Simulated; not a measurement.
# C2H4F2Ge: comparison of dispersion corrections

Aim: a comparison of dispersion corrections, for C2H4F2Ge, run from a script. SMILES: FC=[CH][GeH2][F].

Program: the Python package of the program. The levels of theory stand in the script. These are calculated values, not measurements.

### 1 Starting point

Bond lengths: F1–C2 1.302 Å, C2–C3 1.346 Å, C3–Ge4 1.819 Å, Ge4–F5 1.785 Å, C2–H6 1.091 Å, C3–H7 1.116 Å, Ge4–H8 1.553 Å, Ge4–H9 1.619 Å. Angles: F1–C2–C3 120.9°, F1–C2–H6 117.3°, C3–C2–H6 121.7°, C2–C3–Ge4 122.7°, C2–C3–H7 116.0°, Ge4–C3–H7 121.3°, C3–Ge4–F5 111.3°, C3–Ge4–H8 110.8°, C3–Ge4–H9 111.4°, F5–Ge4–H8 107.0°, F5–Ge4–H9 107.6°, H8–Ge4–H9 108.5°.

c2h4f2ge.xyz, read by the script:

```xyz
9

F     0.53550    1.83770    0.71490
C     1.26720    0.85450    0.27500
C     0.70370   -0.29390   -0.14520
Ge   -1.09470   -0.56390   -0.14140
F    -1.92810    0.59790   -1.21000
H     2.34840    1.00000    0.26690
H     1.41010   -1.09730   -0.46310
H    -1.43970   -1.98650   -0.65880
H    -1.71390   -0.39460    1.34470
```

### 2 The code

Input file disp.py:

```python
# -*- coding: utf-8 -*-
"""Size of D3 and D4 in C2H4F2Ge."""

from dataclasses import dataclass
import warnings

import dft as az


@dataclass
class Options:
    basis_set: str = "def2-SVP"


opts = Options()

warnings.simplefilter("ignore", az.DeckWarning)

mol = az.Crystal.molecule_from_extxyz("c2h4f2ge.xyz")

model = mol.calculation().basis(gaussian=opts.basis_set)
for name in ["pbe0", "pbe"]:
    for correction in ("d3bj", "d4"):
        rep = model.functional(name, dispersion=correction).run(threads=1, pin="off").report
        print(f"{name:8s} {correction:5s} total {rep['free_energy_ev']:.5f} eV, of which dispersion {1000 * rep['dispersion']['energy']['ev']:.2f} meV")
```

### 3 The calls as engine input

The engine receives this input (first run):

```yaml
crystal:
  periodic: [false, false, false]
  atoms:
    - { symbol: F, position_ang: [0.5355, 1.8377, 0.7149] }
    - { symbol: C, position_ang: [1.2672, 0.8545, 0.275] }
    - { symbol: C, position_ang: [0.7037, -0.2939, -0.1452] }
    - { symbol: Ge, position_ang: [-1.0947, -0.5639, -0.1414] }
    - { symbol: F, position_ang: [-1.9281, 0.5979, -1.21] }
    - { symbol: H, position_ang: [2.3484, 1.0, 0.2669] }
    - { symbol: H, position_ang: [1.4101, -1.0973, -0.4631] }
    - { symbol: H, position_ang: [-1.4397, -1.9865, -0.6588] }
    - { symbol: H, position_ang: [-1.7139, -0.3946, 1.3447] }
basis:
  gaussian:
    orbitals: def2-SVP
hamiltonian:
  xc: pbe0
  dispersion: d3bj
```

### 4 The run

The run is started by

```sh
> python disp.py
```

Output:

```text
pbe0     d3bj  total -64063.21721 eV, of which dispersion -146.49 meV
pbe0     d4    total -64063.21492 eV, of which dispersion -144.20 meV
pbe      d3bj  total -64061.53509 eV, of which dispersion -166.49 meV
pbe      d4    total -64061.54006 eV, of which dispersion -171.47 meV
```

It took 25 s on 1 thread of Intel Xeon Platinum 8259CL at 2.50GHz (Skylake/Cascade Lake), shared host; peak memory 0.3 GiB.

### 5 What changed from run to run

The engine's inputs for the other runs:

Run 2, against run 1:

```diff
@@ -18 +18 @@
-  dispersion: d3bj
+  dispersion: d4
```

Run 3, against run 1:

```diff
@@ -17 +17 @@
-  xc: pbe0
+  xc: pbe
```

Run 4, against run 1:

```diff
@@ -17,2 +17,2 @@
-  xc: pbe0
-  dispersion: d3bj
+  xc: pbe
+  dispersion: d4
```

### 6 What each run gave

One row for each of the 4 runs:

| run | functional | dispersion | energy (eV) | SCF cycles | CPU time (s) |
| --- | --- | --- | --- | --- | --- |
| 1 | pbe0 | d3bj | -64063.2172 | 17 | 6.7 |
| 2 | pbe0 | d4 | -64063.2149 | 17 | 7.8 |
| 3 | pbe | d3bj | -64061.5351 | 21 | 4.5 |
| 4 | pbe | d4 | -64061.5401 | 21 | 4.6 |

Totals under unlike functionals or potentials can't be compared directly.

### 7 Outcome

```
         quantity                  value
dispersion energy  -171.47 to -144.2 meV
    runs compared                      4
```

**Reading.** The dispersion term depends on the functional it is damped for, so it isn't a property of the molecule alone. All 4 runs converged, in 17 to 21 cycles. The geometry is a force-field or estimated start, not a minimum of this method, and the basis set is short of its limit. D4 holds the three-body term, and d3bj doesn't.
